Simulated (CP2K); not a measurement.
# GaHCl (SMILES [Cl][GaH]) at PM3

What is the energy change on altering one bond length of GaHCl at PM3? 

The calculation is run with CP2K 2026.2.

2 further runs of the same task are left out: 2 set aside as unsound or not needed.

## 1. The system as given

The species is GaHCl (3 atoms), meant as a doublet with charge 0. As SMILES, `[Cl][GaH]`. Geometry: relaxed at PBE0-D4/def2-TZVP.

Bond lengths: Cl1–Ga2 2.168 Å, Ga2–H3 1.604 Å. Angles: Cl1–Ga2–H3 115.5°.

## 2. Energy and forces at PM3

The input, molecule.xyz:

```xyz
3

Cl     1.530700    -0.191300     0.805700
Ga    -0.331100    -0.583500    -0.232800
H     -1.210500     0.710000    -0.586300
```

The input, mol.inp:

```
&GLOBAL
 PROJECT_NAME mol
 RUN_TYPE ENERGY_FORCE
 PRINT_LEVEL MEDIUM
&END GLOBAL

&FORCE_EVAL
 METHOD QS
 &DFT
  CHARGE 0
  MULTIPLICITY 2
  SPIN_POLARIZED T
  &QS
   METHOD PM3
   EPS_DEFAULT 1.0E-10
   &SE
    &COULOMB
     CUTOFF [angstrom] 50
     RC_RANGE [angstrom] 0
    &END COULOMB
    &EXCHANGE
     CUTOFF [angstrom] 50
     RC_RANGE [angstrom] 0
    &END EXCHANGE
   &END SE
  &END QS
  &POISSON
   PERIODIC NONE
   POISSON_SOLVER ANALYTIC
  &END POISSON
  &SCF
   SCF_GUESS ATOMIC
   EPS_SCF 1.0E-06
   MAX_SCF 80
   ADDED_MOS 4
   &DIAGONALIZATION
    ALGORITHM STANDARD
   &END DIAGONALIZATION
   &MIXING
    METHOD DIRECT_P_MIXING
    ALPHA 0.4
   &END MIXING
  &END SCF
  &PRINT
   &MOMENTS
    PERIODIC F
    REFERENCE COM
    MAX_MOMENT 1
   &END MOMENTS
   &MO ON
    ENERGIES T
    OCCUPATION_NUMBERS T
    NDIGITS 6
    &EACH
     QS_SCF 0
    &END EACH
    ADD_LAST NUMERIC
   &END MO
   &HIRSHFELD OFF
   &END HIRSHFELD
  &END PRINT
 &END DFT
 &SUBSYS
  &CELL
   ABC [angstrom] 12.7 11.3 11.4
   PERIODIC NONE
  &END CELL
  &TOPOLOGY
   COORD_FILE_NAME molecule.xyz
   COORD_FILE_FORMAT XYZ
   &CENTER_COORDINATES
   &END CENTER_COORDINATES
  &END TOPOLOGY
 &END SUBSYS
 &PRINT
  &FORCES ON
  &END FORCES
 &END PRINT
&END FORCE_EVAL
```

Command:

```sh
OMP_NUM_THREADS=1 cp2k.psmp -i mol.inp > mol.out 2>&1
```

What it wrote:

```text
CP2K| version string:                                       CP2K version 2026.2
[...]
 GLOBAL| Method name                                                        CP2K
[...]
 GLOBAL| Run type                                                   ENERGY_FORCE
[...]
 *** WARNING in qs_environment.F:2210 :: More added MOs requested than     ***
 *** available. The full set of unoccupied MOs will be used. Use           ***
 *** 'ADDED_MOS -1' to always use all available MOs and to get rid of this ***
[...]
                             - Atoms:                                          3
[...]
                             - Spherical basis functions:                      9
[...]
 Number of electrons:                                                          6
[...]
     1 P_Mix/Diag. 0.40E+00    0.0     0.43608530       -13.0728713938 -1.31E+01
[...]
    31 DIIS/Diag.  0.38E-06    0.0     0.00000080       -14.3806696433  6.33E-12
  *** SCF run converged in    31 steps ***
  Core-core repulsion energy [eV]:                            171.86582369785245
  Core Hamiltonian energy [eV]:                              -588.81618517509605
  Two-electron integral energy [eV]:                           51.26487939617154
  Electronic energy [eV]:                                    -563.18374547701023
  Total energy [eV]:                                         -391.31792177915781
  Atomic reference energy [eV]:                               391.94878785493040
  Heat of formation [kcal/mol]:                                14.54811846852143
[...]
 SE_DIPOLE| Moment [Debye]          4.92916197       1.22987293       2.76720065
 SE_DIPOLE| Derivative [a.u.]       0.00000000       0.00000000       0.00000000
 ENERGY| Total FORCE_EVAL ( QS ) energy [hartree]            -14.380669643339434
 FORCES| Atomic forces [hartree/bohr]
 FORCES|   Atom     x               y               z               |f|
 FORCES|      1  9.89757329E-03  1.54856732E-03  5.47109683E-03   1.14145923E-02
 FORCES|      2  3.90142110E-03 -2.07095861E-02  1.81046664E-04   2.10746487E-02
 FORCES|      3 -1.37989944E-02  1.91610187E-02 -5.65214350E-03   2.42796955E-02
 FORCES| Sum     1.11022302E-16  3.46944695E-17 -8.32667268E-17
 FORCES| Total atomic force                                       1.43048962E-16
[...]
```

It took 0.95 s on 1 thread of Intel Xeon 6975P-C (Granite Rapids), shared host; peak memory 0.19 GiB.

## 3. The distorted shape

The input, molecule.xyz:

```xyz
3

Cl     1.344551    -0.230513     0.701868
Ga    -0.331100    -0.583500    -0.232800
H     -1.210500     0.710000    -0.586300
```

The input, gas.inp:

```
&GLOBAL
  PROJECT gas
  RUN_TYPE ENERGY_FORCE
  PRINT_LEVEL MEDIUM
&END GLOBAL

&FORCE_EVAL
  METHOD QUICKSTEP
  &DFT
    MULTIPLICITY 2
    UKS T
    &QS
      METHOD PM3
      EPS_DEFAULT 1.0E-10
      &SE
        &COULOMB
          CUTOFF [angstrom] 50
          RC_RANGE [angstrom] 0
        &END COULOMB
        &EXCHANGE
          CUTOFF [angstrom] 50
          RC_RANGE [angstrom] 0
        &END EXCHANGE
      &END SE
    &END QS
    &POISSON
      PERIODIC NONE
      POISSON_SOLVER ANALYTIC
    &END POISSON
    &SCF
      SCF_GUESS ATOMIC
      EPS_SCF 1.0E-06
      MAX_SCF 80
      ADDED_MOS 4
      &DIAGONALIZATION
        ALGORITHM STANDARD
      &END DIAGONALIZATION
      &MIXING
        METHOD DIRECT_P_MIXING
        ALPHA 0.4
      &END MIXING
    &END SCF
    &PRINT
      &MOMENTS
        PERIODIC F
        REFERENCE COM
        MAX_MOMENT 1
      &END MOMENTS
      &MO ON
        ENERGIES T
        OCCUPATION_NUMBERS T
        NDIGITS 6
        &EACH
          QS_SCF 0
        &END EACH
        ADD_LAST NUMERIC
      &END MO
      &HIRSHFELD OFF
      &END HIRSHFELD
    &END PRINT
  &END DFT
  &SUBSYS
    &CELL
      ABC 12.6 11.3 11.3
      PERIODIC NONE
    &END CELL
    &TOPOLOGY
      COORD_FILE_NAME molecule.xyz
      COORD_FILE_FORMAT XYZ
      &CENTER_COORDINATES
      &END CENTER_COORDINATES
    &END TOPOLOGY
  &END SUBSYS
  &PRINT
    &FORCES ON
    &END FORCES
  &END PRINT
&END FORCE_EVAL
```

Command:

```sh
OMP_NUM_THREADS=1 cp2k.psmp gas.inp > gas.out
```

What it wrote:

```text
CP2K| version string:                                       CP2K version 2026.2
[...]
 GLOBAL| Method name                                                        CP2K
[...]
 GLOBAL| Run type                                                   ENERGY_FORCE
[...]
 *** WARNING in qs_environment.F:2210 :: More added MOs requested than     ***
 *** available. The full set of unoccupied MOs will be used. Use           ***
 *** 'ADDED_MOS -1' to always use all available MOs and to get rid of this ***
[...]
                             - Atoms:                                          3
[...]
                             - Spherical basis functions:                      9
[...]
 Number of electrons:                                                          6
[...]
     1 P_Mix/Diag. 0.40E+00    0.0     0.42442686       -13.0450887019 -1.30E+01
[...]
    30 DIIS/Diag.  0.35E-06    0.0     0.00000057       -14.3765385152 -4.81E-12
  *** SCF run converged in    30 steps ***
  Core-core repulsion energy [eV]:                            183.66276609799243
  Core Hamiltonian energy [eV]:                              -588.46068381237126
  Two-electron integral energy [eV]:                           27.18481929553115
  Electronic energy [eV]:                                    -574.86827416460574
  Total energy [eV]:                                         -391.20550806661322
  Atomic reference energy [eV]:                               391.94878785493040
  Heat of formation [kcal/mol]:                                17.14044046900658
[...]
 SE_DIPOLE| Moment [Debye]          4.11720558       1.07495936       2.31579297
 SE_DIPOLE| Derivative [a.u.]       0.00000000       0.00000000       0.00000000
 ENERGY| Total FORCE_EVAL ( QS ) energy [hartree]            -14.376538515235882
 FORCES| Atomic forces [hartree/bohr]
 FORCES|   Atom     x               y               z               |f|
 FORCES|      1  6.77269973E-03  2.15425592E-04  3.66553061E-03   7.70402391E-03
 FORCES|      2  6.58967802E-03 -1.75620632E-02  1.91971784E-03   1.88556420E-02
 FORCES|      3 -1.33623777E-02  1.73466376E-02 -5.58524844E-03   2.25976542E-02
 FORCES| Sum    -2.77555756E-17 -5.55111512E-17  0.00000000E+00
 FORCES| Total atomic force                                       6.20633538E-17
[...]
```

Run time: 1.1 s. Hardware: 1 thread of Intel Xeon 6975P-C (Granite Rapids), shared host; peak memory 0.18 GiB.

## 4. Summary of results

At PM3:

| quantity | value |
| --- | --- |
| first shape: total energy | -14.38067 Eh |
| first shape: dipole moment | 5.79 D |
| first shape: HOMO energy (highest over α and β) | -9.75 eV |
| first shape: LUMO energy (lowest over α and β) | -1.98 eV |
| first shape: heat of formation at this unrelaxed shape | 14.5 kcal/mol |
| first shape: largest force on an atom | 1.249 eV/Å |
| distorted shape: total energy | -14.37654 Eh |
| distorted shape: dipole moment | 4.84 D |
| distorted shape: HOMO energy (highest over α and β) | -9.85 eV |
| distorted shape: LUMO energy (lowest over α and β) | -1.69 eV |
| distorted shape: heat of formation at this unrelaxed shape | 17.1 kcal/mol |
| distorted shape: largest force on an atom | 1.162 eV/Å |
| energy change with the Cl1–Ga2 bond shortened from 2.168 to 1.951 Å | 0.112 eV |

**Reading.** With the Cl1–Ga2 bond shortened from 2.168 to 1.951 Å the energy rises by 0.11 eV (2.6 kcal/mol). The first shape isn't relaxed at this level, so the change isn't measured from a minimum. The largest force (first shape) is 1.25 eV/Å: the shape isn't a stationary point for this species at this level.
